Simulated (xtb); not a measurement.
# B4H4S (closo-1-SB4 (no H on S)) at GFN-FF

Aim: the energy change on altering one bond length of B4H4S (closo-1-SB4 (no H on S)) at GFN-FF, from 2 runs. 

The calculation is run with xtb 6.7.1.

7 further runs of the same task are left out: 7 set aside as unsound or not needed.

## (1) The molecule

The species is B4H4S (9 atoms), meant as a singlet with charge 0. The shape is that of a GFN2-xTB optimisation.

Bond lengths: B1–S3 1.855 Å, B2–S3 1.855 Å, B1–B4 1.629 Å, B2–B4 1.629 Å, S3–B5 1.854 Å, B4–B5 1.629 Å, B1–H6 1.167 Å, B2–H7 1.167 Å, B4–H8 1.166 Å, B5–H9 1.167 Å. Some angles: B1–S3–B2 59.5°, B1–S3–B5 59.5°, B2–S3–B5 59.5°, S3–B1–B4 104.3°, S3–B2–B4 104.3°, B1–B4–B2 68.8°, B1–B4–B5 68.8°, B2–B4–B5 68.8°, S3–B5–B4 104.4°, S3–B1–H6 118.3°.

## (2) Energy and gradient at GFN-FF

Contents of input.xyz:

```xyz
9
start
B      0.235150     0.779300     0.709160
B      0.780920    -0.711370    -0.222620
S      1.028840     0.973900    -0.956580
B     -0.629510    -0.595840     0.584850
B     -0.673750     0.255910    -0.803460
H      0.449290     1.588670     1.521580
H      1.590760    -1.526240    -0.427240
H     -1.332190    -1.260500     1.235660
H     -1.449500     0.496170    -1.641360
```

Command:

```
$ xtb input.xyz --grad --gff -u 0 > xtb.out
```

Standard output:

```text
* xtb version 6.7.1
[...]
         ::                     SUMMARY                     ::
         :::::::::::::::::::::::::::::::::::::::::::::::::::::
         :: total energy              -0.874255547094 Eh    ::
         :: gradient norm              0.051363666941 Eh/a0 ::
         ::.................................................::
         :: bond energy               -0.959956119727 Eh    ::
         :: angle energy               0.080372633127 Eh    ::
         :: torsion energy            -0.006760781979 Eh    ::
         :: repulsion energy           0.023830210427 Eh    ::
         :: electrostat energy        -0.007443478039 Eh    ::
         :: dispersion energy         -0.004316043491 Eh    ::
         :: HB energy                  0.000000000000 Eh    ::
         :: XB energy                  0.000000000000 Eh    ::
         :: bonded atm energy          0.000018032589 Eh    ::
         :: external energy            0.000000000000 Eh    ::
         :: add. restraining           0.000000000000 Eh    ::
         :: total charge               0.000000000000 e     ::
[...]
molecular dipole:
                 x           y           z       tot (Debye)
 q only:       -0.002      -0.002       0.002       0.010
           -------------------------------------------------
          | TOTAL ENERGY               -0.874255547094 Eh   |
          | GRADIENT NORM               0.051363666941 Eh/α |
           -------------------------------------------------
########################################################################
[WARNING] Runtime exception occurred
-1- gfnff_setup: Could not read topology file.
########################################################################
[...]
```

Standard error:

```text
normal termination of xtb
```

Run time: 0.026 s. Hardware: 1 thread of Intel Xeon Platinum 8488C (Sapphire Rapids), shared host.

## (3) The distorted shape

Contents of .CHRG:

```
0
```

Contents of .UHF:

```
0
```

Contents of coord:

```
$coord
      0.664259519793      1.404559729115      1.577624627061  b
      1.695615346830     -1.412398313080     -0.183184381343  b
      2.164116247648      1.772300432968     -1.570167767773  s
     -0.969711071126     -1.194078253902      1.342712772509  b
     -1.053312554879      0.415495972748     -1.280812903570  b
      1.068925472121      2.934047362604      3.112875925229  h
      3.225991151597     -2.952279440254     -0.569860140964  h
     -2.297583824378     -2.450103619896      2.572565431676  h
     -2.739158017645      0.937625411256     -3.101720871916  h
$end
```

Command:

```
$ xtb --grad --gfnff --parallel 1 -- coord > run.log
```

Standard output:

```text
* xtb version 6.7.1
[...]
         ::                     SUMMARY                     ::
         :::::::::::::::::::::::::::::::::::::::::::::::::::::
         :: total energy              -0.866952897718 Eh    ::
         :: gradient norm              0.081296199869 Eh/a0 ::
         ::.................................................::
         :: bond energy               -0.949066075305 Eh    ::
         :: angle energy               0.079248594794 Eh    ::
         :: torsion energy            -0.006956676894 Eh    ::
         :: repulsion energy           0.021151211547 Eh    ::
         :: electrostat energy        -0.007016260826 Eh    ::
         :: dispersion energy         -0.004331564636 Eh    ::
         :: HB energy                  0.000000000000 Eh    ::
         :: XB energy                  0.000000000000 Eh    ::
         :: bonded atm energy          0.000017873603 Eh    ::
         :: external energy            0.000000000000 Eh    ::
         :: add. restraining           0.000000000000 Eh    ::
         :: total charge              -0.000000000000 e     ::
[...]
molecular dipole:
                 x           y           z       tot (Debye)
 q only:       -0.006      -0.004       0.003       0.021
           -------------------------------------------------
          | TOTAL ENERGY               -0.866952897718 Eh   |
          | GRADIENT NORM               0.081296199869 Eh/α |
           -------------------------------------------------
########################################################################
[WARNING] Runtime exception occurred
-1- gfnff_setup: Could not read topology file.
########################################################################
[...]
```

Standard error:

```text
normal termination of xtb
```

Wall time 0.027 s (1 thread of Intel Xeon Platinum 8488C (Sapphire Rapids), shared host).

## (4) Outcome

Level: GFN-FF.

```
                                                         quantity          value
                      first shape: steric energy (arbitrary zero)    -0.87426 Eh
                 first shape: dipole moment (from atomic charges)         0.01 D
                                   first shape: dispersion energy  -11.33 kJ/mol
                            first shape: largest force on an atom     1.928 eV/Å
                  distorted shape: steric energy (arbitrary zero)    -0.86695 Eh
             distorted shape: dipole moment (from atomic charges)         0.02 D
                               distorted shape: dispersion energy  -11.37 kJ/mol
                        distorted shape: largest force on an atom     2.596 eV/Å
energy change with the B5–H9 bond stretched from 1.167 to 1.342 Å       0.199 eV
```

**Reading.** With the B5–H9 bond stretched from 1.167 to 1.342 Å the energy rises by 0.20 eV (4.6 kcal/mol). The first shape isn't relaxed at this level, so the change isn't measured from a minimum. The largest force (first shape) is 1.93 eV/Å: the shape isn't a stationary point for this species at this level.
